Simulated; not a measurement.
# Ba2BiTe6: from a guess to a relaxed structure, part 2 of 3

The task: take a trial cell of Ba2BiTe6 to zero force and stress.

DFT PBE, scalar-relativistic, plane waves, PAW.

## (3) A loose first relaxation

input.yaml reads:

```yaml
crystal:
  lattice:
    - [0.0, 5.23398693, 5.23398693]
    - [5.23398693, 0.0, 5.23398693]
    - [5.23398693, 5.23398693, 0.0]
  atoms:
    - { symbol: Ba, position: [0.25, 0.25, 0.25] }
    - { symbol: Ba, position: [0.75, 0.75, 0.75] }
    - { symbol: Bi, position: [0.0, 0.0, 0.0] }
    - { symbol: Te, position: [0.76000001, 0.23999999, 0.23999999] }
    - { symbol: Te, position: [0.23999999, 0.76000001, 0.23999999] }
    - { symbol: Te, position: [0.23999999, 0.76000001, 0.76000001] }
    - { symbol: Te, position: [0.76000001, 0.23999999, 0.76000001] }
    - { symbol: Te, position: [0.23999999, 0.23999999, 0.76000001] }
    - { symbol: Te, position: [0.76000001, 0.76000001, 0.23999999] }
basis:
  ecutwfc: 420
kpoints:
  mp_grid: { grid: [4, 4, 4] }
hamiltonian:
  xc: pbe
scf:
  occupations: { method: gaussian, width: 0.1 }
  lower_state_search: "off"
output:
  forces: true
  stress: true
  eigenvalues: true
relax:
  adjacent_minimum: "off"
  f_tol: 0.04
  max_steps: 70
  cell: { stress_tol: 0.4 }
```

On the command line:

```bash
$ dft run input.yaml --threads 1 --pin off --max-ram 2048MiB --backend cpu --events-out ev --progress --plain --runs-dir out
```

Log:

```text
Warning: RAYON_NUM_THREADS=1 ignored (pool sized by the plan → 1); use --threads N
Engine: dft, aarch64-unknown-linux-gnu
Pseudopotentials: kind: paw
Pseudopotential: Ba, paw, valence charge 10, recommended cutoff 420 eV (normal), Ba.paw
Pseudopotential: Bi, paw, valence charge 15, recommended cutoff 420 eV (normal), Bi.paw
Pseudopotential: Te, paw, valence charge 16, recommended cutoff 420 eV (normal), Te.paw
Functional definition: PBE
  parameter kappa = 0.804
  parameter beta = 0.06672455060314922
  exchange = pbe_x(kappa = kappa, mu = beta*pi^2/3)
  correlation = pbe_c(beta = beta)
Crystal: 9 atoms, lattice volume = 286.766 Å³
Basis set: ecut = 420 eV, 5601 PW (Γ), exchange–correlation on 100×100×100 points (8 copies of the dense FFT grid, shifted against one another)
Bands: 79, of which v1, the nominal top of the filled ones, is band 66 counted from 1 (65 counted from 0)
Symmetry: 48 space group operations
Space group: Fm-3m (ITA 225), of the structure as read, at distance tolerance 6.6e-5 Å
k-points: 8 of 64
Non-local potential: Ba, projectors of the file, l = 0: 3, l = 1: 2, l = 2: 2, l = 3: 2
Non-local potential: Bi, projectors of the file, l = 0: 2, l = 1: 2, l = 2: 2, l = 3: 2
Non-local potential: Te, projectors of the file, l = 0: 2, l = 1: 2, l = 2: 2, l = 3: 2
PAW form: soft (Blöchl's): semilocal exchange-correlation on the pseudo side does not see the compensation charge
PAW one-centre angular grid: Ba, 194 points (default); XC on 64 Gauss nodes
PAW one-centre angular grid: Bi, 590 points (default); XC on 64 Gauss nodes
PAW one-centre angular grid: Te, 590 points (default); XC on 64 Gauss nodes
Initial density: superposition of atomic densities (neutral atoms: chi_scale 0, normalization atom), corrected by the library's trained network
Initial wavefunctions: pseudopotential atomic-orbital guess
Functional: x = pbe(κ = 0.804, μ = 0.2195149727645171), c = pbe(β = 0.06672455060314922)
SCF iter   1: F=—  HF=-66173.662006 eV  |F-HF|=—  |Δ(HF+E_count)|=         —  Δρ=2.64e-3  dr2=4.22e-2  ethr=1.77e-3  ⟨swp⟩=9.0  Hψ=2889  notcnv=0  defer=7
preconditioner: auto → Kerker (q_TF=auto, 2.394 Å⁻¹)  [metal: Δε(μ)=0.067 eV  Ē_g=10.121 eV  σ=0.100 eV  W_gap=0.37  n_scr=58 (ndim 8)  ℏωp=16.6 eV  f_vac=0.002  D(μ)=5.11/eV (n_scr^D=26)]
SCF iter   2: F=—  HF=-66173.657961 eV  |F-HF|=—  |Δ(HF+E_count)|=   4.04e-3  Δρ=1.69e-3  dr2=1.85e-2  ethr=3.22e-5  ⟨swp⟩=2.1  Hψ=894  notcnv=0  defer=10
SCF iter   3: F=—  HF=-66173.655865 eV  |F-HF|=—  |Δ(HF+E_count)|=   2.10e-3  Δρ=3.61e-4  dr2=9.05e-4  ethr=1.41e-5  ⟨swp⟩=2.1  Hψ=820  notcnv=0  defer=10
SCF iter   4: F=—  HF=-66173.655679 eV  |F-HF|=—  |Δ(HF+E_count)|=   1.86e-4  Δρ=2.02e-4  dr2=3.93e-4  ethr=6.91e-7  ⟨swp⟩=2.2  Hψ=1059  notcnv=0  defer=10
SCF iter   5: F=—  HF=-66173.655611 eV  |F-HF|=—  |Δ(HF+E_count)|=   6.80e-5  Δρ=8.36e-5  dr2=9.68e-5  ethr=3.00e-7  ⟨swp⟩=2.0  Hψ=688  notcnv=0  defer=10
SCF iter   6: F=—  HF=-66173.655516 eV  |F-HF|=—  |Δ(HF+E_count)|=   9.47e-5  Δρ=2.60e-5  dr2=6.82e-6  ethr=7.39e-8  ⟨swp⟩=2.0  Hψ=780  notcnv=0  defer=10
SCF iter   7: F=—  HF=-66173.655518 eV  |F-HF|=—  |Δ(HF+E_count)|=   1.52e-6  Δρ=6.94e-6  dr2=3.39e-7  ethr=5.21e-9  ⟨swp⟩=2.0  Hψ=802  notcnv=0  defer=10
SCF iter   8: F=-66173.655518 eV  HF=-66173.655518 eV  |F-HF|=1.22e-8  |Δ(HF+E_count)|=   3.32e-7  Δρ=2.36e-6  dr2=3.25e-8  ethr=7.63e-11  ⟨swp⟩=13.9  Hψ=4014  notcnv=0
SCF 1 converged in 8 iterations: F = -66173.655518 eV  dr2 = 3.25e-8
relax step   1: F+E_penalty+E_count = -66173.65551785 eV  Δ(F+E_penalty+E_count) = +0.000e0 eV  max|allowed force component| = 6.346e0 eV/Å  Δτ_max = 0.0000 Å  P = +18.341 GPa  Ω = 286.766 Å³  (8 SCF iters, dr2 threshold 1.00e-7 eV, accepted)
Crystal: 9 atoms, lattice volume = 305.609 Å³
Basis set: ecut = 420 eV, 5961 PW (Γ), exchange–correlation on 100×100×100 points (8 copies of the dense FFT grid, shifted against one another)
Initial density: handed on by an earlier stage of this run
Initial wavefunctions: those handed on with the density
iter 1 solved again at ethr=1.22e-4 eV; its pass at ethr=3.10e-3 eV (dr2=1.59e-1 eV) is discarded
SCF iter   1: F=—  HF=-66179.397030 eV  |F-HF|=—  |Δ(HF+E_count)|=         —  Δρ=5.77e-3  dr2=1.75e-1  ethr=1.22e-4  ⟨swp⟩=2.4  Hψ=3638  notcnv=0
preconditioner: auto → Kerker (q_TF=auto, 2.369 Å⁻¹)  [metal: Δε(μ)=0.043 eV  Ē_g=9.696 eV  σ=0.100 eV  W_gap=0.23  n_scr=64 (ndim 8)  ℏωp=16.0 eV  f_vac=0.000  D(μ)=9.28/eV (n_scr^D=58)]
SCF iter   2: F=—  HF=-66179.383816 eV  |F-HF|=—  |Δ(HF+E_count)|=   1.32e-2  Δρ=3.64e-3  dr2=9.11e-2  ethr=1.22e-4  ⟨swp⟩=1.1  Hψ=633  notcnv=0
SCF iter   3: F=—  HF=-66179.368357 eV  |F-HF|=—  |Δ(HF+E_count)|=   1.55e-2  Δρ=8.17e-4  dr2=3.56e-3  ethr=6.96e-5  ⟨swp⟩=2.9  Hψ=1045  notcnv=0
SCF iter   4: F=—  HF=-66179.367712 eV  |F-HF|=—  |Δ(HF+E_count)|=   6.46e-4  Δρ=3.32e-4  dr2=1.13e-3  ethr=2.72e-6  ⟨swp⟩=2.1  Hψ=1152  notcnv=0  defer=2
SCF iter   5: F=—  HF=-66179.367403 eV  |F-HF|=—  |Δ(HF+E_count)|=   3.08e-4  Δρ=1.04e-4  dr2=9.79e-5  ethr=8.61e-7  ⟨swp⟩=2.2  Hψ=882  notcnv=0  defer=2
SCF iter   6: F=—  HF=-66179.367335 eV  |F-HF|=—  |Δ(HF+E_count)|=   6.82e-5  Δρ=3.09e-5  dr2=4.11e-6  ethr=7.47e-8  ⟨swp⟩=2.0  Hψ=922  notcnv=0  defer=2
SCF iter   7: F=-66179.367336 eV  HF=-66179.367336 eV  |F-HF|=2.14e-7  |Δ(HF+E_count)|=   1.03e-6  Δρ=1.05e-5  dr2=7.06e-7  ethr=6.87e-10  ⟨swp⟩=10.4  Hψ=3700  notcnv=0
SCF 2 converged in 7 iterations: F = -66179.367336 eV  dr2 = 7.06e-7
relax step   2: F+E_penalty+E_count = -66179.36733571 eV  Δ(F+E_penalty+E_count) = -5.712e0 eV  max|allowed force component| = 1.747e0 eV/Å  Δτ_max = 0.1950 Å  P = +5.445 GPa  Ω = 305.609 Å³  energy of the carried Pulay correction = -3.081e-3 eV  (7 SCF iters, dr2 threshold 9.00e-7 eV, accepted)
Crystal: 9 atoms, lattice volume = 328.949 Å³
Basis set: ecut = 420 eV, 6375 PW (Γ), exchange–correlation on 100×100×100 points (8 copies of the dense FFT grid, shifted against one another)
iter 1 solved again at ethr=8.85e-5 eV; its pass at ethr=3.10e-3 eV (dr2=1.16e-1 eV) is discarded
SCF iter   1: F=—  HF=-66180.173914 eV  |F-HF|=—  |Δ(HF+E_count)|=         —  Δρ=2.91e-3  dr2=1.22e-1  ethr=8.85e-5  ⟨swp⟩=2.1  Hψ=3544  notcnv=0
preconditioner: auto → Kerker (q_TF=auto, 2.340 Å⁻¹)  [metal: Δε(μ)=0.037 eV  Ē_g=9.450 eV  σ=0.100 eV  W_gap=0.20  n_scr=64 (ndim 8)  ℏωp=15.5 eV  f_vac=0.001  D(μ)=11.95/eV (n_scr^D=88)]
SCF iter   2: F=—  HF=-66180.155812 eV  |F-HF|=—  |Δ(HF+E_count)|=   1.81e-2  Δρ=2.06e-3  dr2=7.33e-2  ethr=8.85e-5  ⟨swp⟩=1.1  Hψ=633  notcnv=0
SCF iter   3: F=—  HF=-66180.134284 eV  |F-HF|=—  |Δ(HF+E_count)|=   2.15e-2  Δρ=6.46e-4  dr2=5.92e-3  ethr=5.60e-5  ⟨swp⟩=2.6  Hψ=892  notcnv=0
SCF iter   4: F=—  HF=-66180.133278 eV  |F-HF|=—  |Δ(HF+E_count)|=   1.01e-3  Δρ=2.33e-4  dr2=6.29e-4  ethr=4.52e-6  ⟨swp⟩=2.0  Hψ=898  notcnv=0
SCF iter   5: F=—  HF=-66180.133168 eV  |F-HF|=—  |Δ(HF+E_count)|=   1.10e-4  Δρ=5.73e-5  dr2=2.04e-5  ethr=4.80e-7  ⟨swp⟩=2.0  Hψ=961  notcnv=0
SCF iter   6: F=—  HF=-66180.133175 eV  |F-HF|=—  |Δ(HF+E_count)|=   6.71e-6  Δρ=2.18e-5  dr2=2.91e-6  ethr=1.56e-8  ⟨swp⟩=2.1  Hψ=1188  notcnv=0
SCF iter   7: F=-66180.133176 eV  HF=-66180.133176 eV  |F-HF|=3.37e-8  |Δ(HF+E_count)|=   1.17e-6  Δρ=7.92e-6  dr2=5.53e-7  ethr=6.87e-10  ⟨swp⟩=10.4  Hψ=3758  notcnv=0
SCF 3 converged in 7 iterations: F = -66180.133176 eV  dr2 = 5.53e-7
relax step   3: F+E_penalty+E_count = -66180.13317625 eV  Δ(F+E_penalty+E_count) = -7.658e-1 eV  max|allowed force component| = 9.148e-1 eV/Å  Δτ_max = 0.0372 Å  P = +1.305 GPa  Ω = 328.949 Å³  energy of the carried Pulay correction = -6.637e-3 eV  (7 SCF iters, dr2 threshold 9.00e-7 eV, accepted)
[... 11 lines left out ...]
relax step   4: F+E_penalty+E_count = -66180.44842745 eV  Δ(F+E_penalty+E_count) = -3.153e-1 eV  max|allowed force component| = 2.776e-1 eV/Å  Δτ_max = 0.0862 Å  P = +0.481 GPa  Ω = 328.161 Å³  energy of the carried Pulay correction = -6.521e-3 eV  (6 SCF iters, dr2 threshold 9.00e-7 eV, accepted)
[... 9 lines left out ...]
relax step   5: F+E_penalty+E_count = -66180.47936568 eV  Δ(F+E_penalty+E_count) = -3.094e-2 eV  max|allowed force component| = 1.924e-2 eV/Å  Δτ_max = 0.0360 Å  P = +0.164 GPa  Ω = 328.894 Å³  energy of the carried Pulay correction = -6.629e-3 eV  (5 SCF iters, dr2 threshold 9.00e-7 eV, accepted)
Basis set: ecut = 420 eV, 6375 PW (Γ), exchange–correlation on 108×108×108 points (8 copies of the dense FFT grid, shifted against one another)
Initial wavefunctions: pseudopotential atomic-orbital guess (no wavefunctions were taken with the density)
iter 1 solved again at ethr=3.97e-7 eV; its pass at ethr=3.10e-3 eV (dr2=5.19e-4 eV) is discarded
SCF iter   1: F=—  HF=-66180.474516 eV  |F-HF|=—  |Δ(HF+E_count)|=         —  Δρ=4.89e-4  dr2=2.36e-5  ethr=3.97e-7  ⟨swp⟩=4.1  Hψ=4699  notcnv=0
preconditioner: auto → Kerker (q_TF=auto, 2.340 Å⁻¹)  [metal: Δε(μ)=0.056 eV  Ē_g=9.319 eV  σ=0.100 eV  W_gap=0.31  n_scr=64 (ndim 8)  ℏωp=15.5 eV  f_vac=0.000  D(μ)=10.44/eV (n_scr^D=64)]
SCF iter   2: F=—  HF=-66180.481648 eV  |F-HF|=—  |Δ(HF+E_count)|=   7.13e-3  Δρ=2.48e-4  dr2=5.85e-6  ethr=1.80e-8  ⟨swp⟩=2.5  Hψ=1194  notcnv=0
SCF iter   3: F=—  HF=-66180.484004 eV  |F-HF|=—  |Δ(HF+E_count)|=   2.36e-3  Δρ=2.66e-5  dr2=2.57e-7  ethr=4.46e-9  ⟨swp⟩=3.0  Hψ=1208  notcnv=0
SCF iter   4: F=—  HF=-66180.484030 eV  |F-HF|=—  |Δ(HF+E_count)|=   2.57e-5  Δρ=3.09e-6  dr2=4.48e-8  ethr=1.96e-10  ⟨swp⟩=2.0  Hψ=750  notcnv=0
SCF iter   5: F=-66180.484030 eV  HF=-66180.484030 eV  |F-HF|=1.46e-11  |Δ(HF+E_count)|=   1.86e-7  Δρ=6.25e-7  dr2=1.96e-9  ethr=4.40e-12  ⟨swp⟩=7.4  Hψ=3149  notcnv=0
SCF 6 converged in 5 iterations: F = -66180.484030 eV  dr2 = 1.96e-9
relax step   6: F+E_penalty+E_count = -66180.48402979 eV  Δ(F+E_penalty+E_count) = -4.664e-3 eV  max|allowed force component| = 1.933e-2 eV/Å  Δτ_max = 0.0000 Å  P = +0.155 GPa  Ω = 328.894 Å³  stress off target by 1.55e-1 GPa  SCF on the basis re-selected at this cell (its energy is not comparable with the rows above)  (5 SCF iters)
basis re-selected at this cell: Δ(F+E_penalty+E_count) = -4.664e-3 eV, ΔP = -0.009 GPa vs the last step (what re-selecting the basis moved, of the pressure what is left beyond the Pulay correction that the steps carried, after the strain that the cell walked since its last selection, with what the two solves' SCF thresholds leave and, on support functions, any second-order correction that the steps lacked; it is no measure of the basis error at this ecutwfc). The dense FFT grid was sized anew with the basis: this SCF ran on 54×54×54 points, the steps before it on 50×50×50, so part of this shift can come from that change (see relax.cell in the input reference). This SCF's stress stands 1.55e-1 GPa from its target on what of the cell is left free (relax.cell.stress_tol is 4.00e-1 GPa) and its largest allowed force component is 1.93e-2 eV/Å (relax.f_tol is 4.00e-2 eV/Å): within both
SCF converged after 5 iterations
Free energy (F): -66180.484030 eV
Harris-Foulkes:  -66180.484030 eV  (|F-HF|=1.46e-11)
Internal energy: -66180.431829 eV  (E = F + TS)
E sigma→0 (E₀):  -66180.457930 eV
Entropy (-TS):   -0.052201 eV (-5.800 meV/atom)
Fermi energy:    8.496204 eV
--- Per-component energies (eV) ---
  E_band       = -1789.204864
  E_kinetic    = 1718.133727
  E_local      = -10653.446217  (includes V_loc(G=0)·N_el)
  E_nonlocal   = -1187.404334
  E_hartree    = 6004.741144
  E_xc         = -1232.163001
  E_vxc        = -1038.843764  (∫ρ·V_xc dr)
  E_paw        = -49088.359333  (= ΣΔE_a)
  E_vpaw       = -2637.126722  (= ΣTr[D̂ρ^β])
  E_aug_tail   = -0.001399  (compensation charges beyond the density's cutoff)
  E_ewald      = -11741.932416
  E_smearing   = -0.052201  (= −TS)
  E_closure    = -0.000000  (closes the sum)
  Σ components = -66180.484030   (vs F -66180.484030, Δ=0.00e0)
--- Forces (eV/Å), atoms counted from 1 ---
  atom   1  Ba     0.00000000    -0.00000000    -0.00000000
  atom   2  Ba    -0.00000000    -0.00000000     0.00000000
  atom   3  Bi    -0.00000000     0.00000000    -0.00000000
  atom   4  Te    -0.01933292    -0.00000000     0.00000000
  atom   5  Te     0.00000000    -0.01933292    -0.00000000
  atom   6  Te     0.01933292     0.00000000    -0.00000000
  atom   7  Te    -0.00000000     0.01933292     0.00000000
  atom   8  Te     0.00000000    -0.00000000    -0.01933292
  atom   9  Te    -0.00000000    -0.00000000     0.01933292
  max |Σ_I F_I| component: 1.53e-17 eV/Å
--- Stress (GPa, compression-positive) ---
        0.155044       0.000000       0.000000
        0.000000       0.155044       0.000000
        0.000000       0.000000       0.155044
  P = ⅓ Tr σ = 0.1550 GPa (1.550 kbar)
--- Band table (eV; the first three rows and the last of 8) ---
  k-point 0: bands = ["-28.0398", "-28.0338", "-28.0338", "-28.0338", "-28.0311", "-28.0311", "-27.9997", "-27.9997", "-27.9997", "-27.9924", "-27.9924", "-27.9924", "-27.9900", "-27.9900", "-27.9900", "-27.9827", "-27.9827", "-27.9827", "-27.8917", "-27.8886", "-27.8886", "-27.8886", "-27.8871", "-27.8871", "-27.8863", "-27.8863", "-27.8830", "-27.8830", "-27.8830", "-27.8775", "-19.6623", "-19.6593", "-14.4319", "-14.4319", "-14.3857", "-14.3857", "-14.3857", "-4.8433", "-4.8433", "-4.8433", "-4.8113", "-4.8113", "-4.8113", "-4.1737", "-2.1189", "-2.1189", "-2.1189", "-1.5634", "-1.3280", "-1.3280", "4.2411", "4.2411", "4.2411", "5.2529", "5.2529", "5.2529", "5.8044", "7.5475", "7.5475", "7.5475", "8.3278", "8.3278", "8.3278", "8.7841", "8.7841", "9.1914", "9.1914", "9.1914", "10.4694", "10.4694", "10.7530", "10.9490", "10.9490", "10.9490", "11.0888", "11.0888", "11.0888", "11.1557", "11.8227"]
  k-point 1: bands = ["-28.0394", "-28.0342", "-28.0339", "-28.0339", "-28.0311", "-28.0311", "-27.9994", "-27.9993", "-27.9993", "-27.9927", "-27.9923", "-27.9923", "-27.9901", "-27.9901", "-27.9897", "-27.9830", "-27.9830", "-27.9829", "-27.8916", "-27.8887", "-27.8885", "-27.8885", "-27.8871", "-27.8871", "-27.8862", "-27.8862", "-27.8832", "-27.8832", "-27.8828", "-27.8777", "-19.6619", "-19.6598", "-14.4320", "-14.4320", "-14.3857", "-14.3857", "-14.3857", "-4.8638", "-4.8596", "-4.8429", "-4.8429", "-4.8196", "-4.8196", "-3.9977", "-2.6300", "-2.0192", "-2.0192", "-1.4482", "-1.4482", "-1.0050", "3.8392", "4.6557", "4.6557", "5.2168", "5.3914", "5.3914", "6.0644", "6.9995", "6.9995", "7.4524", "7.4524", "7.7001", "7.8663", "8.5933", "8.5933", "8.8522", "8.8522", "8.9128", "10.5655", "10.8355", "10.8355", "11.1322", "11.3535", "11.7469", "11.7469", "11.8851", "11.9171", "11.9171", "12.0692"]
  k-point 2: bands = ["-28.0389", "-28.0346", "-28.0339", "-28.0339", "-28.0310", "-28.0310", "-27.9991", "-27.9989", "-27.9989", "-27.9931", "-27.9922", "-27.9922", "-27.9902", "-27.9902", "-27.9893", "-27.9834", "-27.9834", "-27.9833", "-27.8915", "-27.8888", "-27.8885", "-27.8885", "-27.8872", "-27.8872", "-27.8861", "-27.8861", "-27.8833", "-27.8833", "-27.8827", "-27.8779", "-19.6608", "-19.6608", "-14.4320", "-14.4320", "-14.3857", "-14.3857", "-14.3857", "-4.8936", "-4.8828", "-4.8373", "-4.8373", "-4.8331", "-4.8331", "-3.7940", "-2.9720", "-1.8397", "-1.8397", "-1.6467", "-1.6467", "-0.6541", "3.5635", "5.4126", "5.4126", "5.5284", "5.5405", "5.9045", "5.9045", "5.9301", "5.9301", "6.5544", "6.5544", "7.9572", "8.0205", "8.5284", "8.5284", "8.5399", "8.6734", "8.6734", "9.8940", "11.2743", "11.2743", "11.4805", "11.5068", "11.5068", "11.5906", "12.7401", "12.7401", "13.0623", "13.0623"]
  k-point 7: bands = ["-28.0390", "-28.0342", "-28.0338", "-28.0338", "-28.0316", "-28.0310", "-27.9990", "-27.9990", "-27.9983", "-27.9924", "-27.9924", "-27.9923", "-27.9901", "-27.9900", "-27.9900", "-27.9841", "-27.9833", "-27.9833", "-27.8914", "-27.8886", "-27.8886", "-27.8886", "-27.8873", "-27.8872", "-27.8861", "-27.8859", "-27.8831", "-27.8831", "-27.8831", "-27.8781", "-19.6608", "-19.6608", "-14.4320", "-14.4320", "-14.3857", "-14.3857", "-14.3857", "-4.9399", "-4.9259", "-4.8450", "-4.8450", "-4.7992", "-4.7979", "-3.7068", "-2.8181", "-2.1328", "-2.1328", "-1.6917", "-1.5240", "-0.2009", "4.3735", "4.6890", "4.6890", "5.2156", "5.2156", "5.9052", "6.0424", "6.5085", "6.6123", "6.6123", "7.1393", "7.1393", "7.3139", "7.6970", "8.2845", "8.2845", "8.3637", "9.0972", "11.4461", "11.4461", "11.6669", "11.8968", "12.0031", "12.0031", "12.1281", "12.3632", "12.5116", "12.7787", "12.7787"]
--- Relaxed structure (5 steps of the walk, 5 accepted, 1 SCFs on fresh bases) ---
  F+E_penalty+E_count = -66180.48402979 eV   max|allowed force component| = 1.933e-2 eV/Å   (the final SCF, on the basis selected at the relaxed cell)
  cell:  # Å, volume = 328.8938 Å³
    - [-9.365831198981191e-33, 5.478671194996057, 5.478671194996057]
    - [5.478671194996057, -2.321728160965579e-32, 5.478671194996057]
    - [5.478671194996057, 5.478671194996057, -2.8772928948257274e-33]
  atoms:
    - { symbol: Ba, position: [0.24999999999999997, 0.24999999999999997, 0.24999999999999997] }
    - { symbol: Ba, position: [0.7499999999999999, 0.7499999999999999, 0.7499999999999999] }
    - { symbol: Bi, position: [-9.57477242887233e-19, -1.54669400774086e-18, 1.3993898165274717e-18] }
    - { symbol: Te, position: [0.7261546488568134, 0.27384535114318653, 0.2738453511431865] }
    - { symbol: Te, position: [0.27384535114318653, 0.7261546488568134, 0.2738453511431865] }
    - { symbol: Te, position: [0.27384535114318664, 0.7261546488568132, 0.7261546488568131] }
    - { symbol: Te, position: [0.7261546488568132, 0.27384535114318664, 0.7261546488568131] }
    - { symbol: Te, position: [0.27384535114318653, 0.27384535114318653, 0.7261546488568134] }
    - { symbol: Te, position: [0.7261546488568132, 0.7261546488568132, 0.27384535114318664] }
```

Wall time 83 s (1 thread of Arm Neoverse V1, shared host); peak memory 0.65 GiB.

Step by step:

| step | E - E(step 1) (eV/cell) | largest force component (eV/Å) | pressure (GPa) | volume (Å³) |
| --- | --- | --- | --- | --- |
| 1 | 0.0000 | 6.3458 | 18.34 | 286.77 |
| 2 | -5.7118 | 1.7467 | 5.45 | 305.61 |
| 3 | -6.4777 | 0.9148 | 1.31 | 328.95 |
| 4 | -6.7929 | 0.2776 | 0.48 | 328.16 |
| 5 | -6.8238 | 0.0192 | 0.16 | 328.89 |
| 6 | -6.8285 | 0.0193 | 0.16 | 328.89 |

Step 1 is the start. Step 6 repeats the geometry before it on a plane-wave basis chosen anew for that cell, so its energy need not be comparable with the rows above.

Lengths and angles in the start's conventional setting:

|  | before | after | change |
| --- | --- | --- | --- |
| a (Å) | 10.468 | 10.957 | +4.7 % |
| b (Å) | 10.468 | 10.957 | +4.7 % |
| c (Å) | 10.468 | 10.957 | +4.7 % |
| volume (Å³/atom) | 31.86 | 36.54 | +14.7 % |
| shortest distance (Å) | 2.512 | 3.001 | +19.4 % |
| space group (0.01 Å) | Fm-3m | Fm-3m | same |

Forces and stress were held to the start's 48 operations: a distortion of lower symmetry was not tested.

(Part 2 of 3 ends here.)
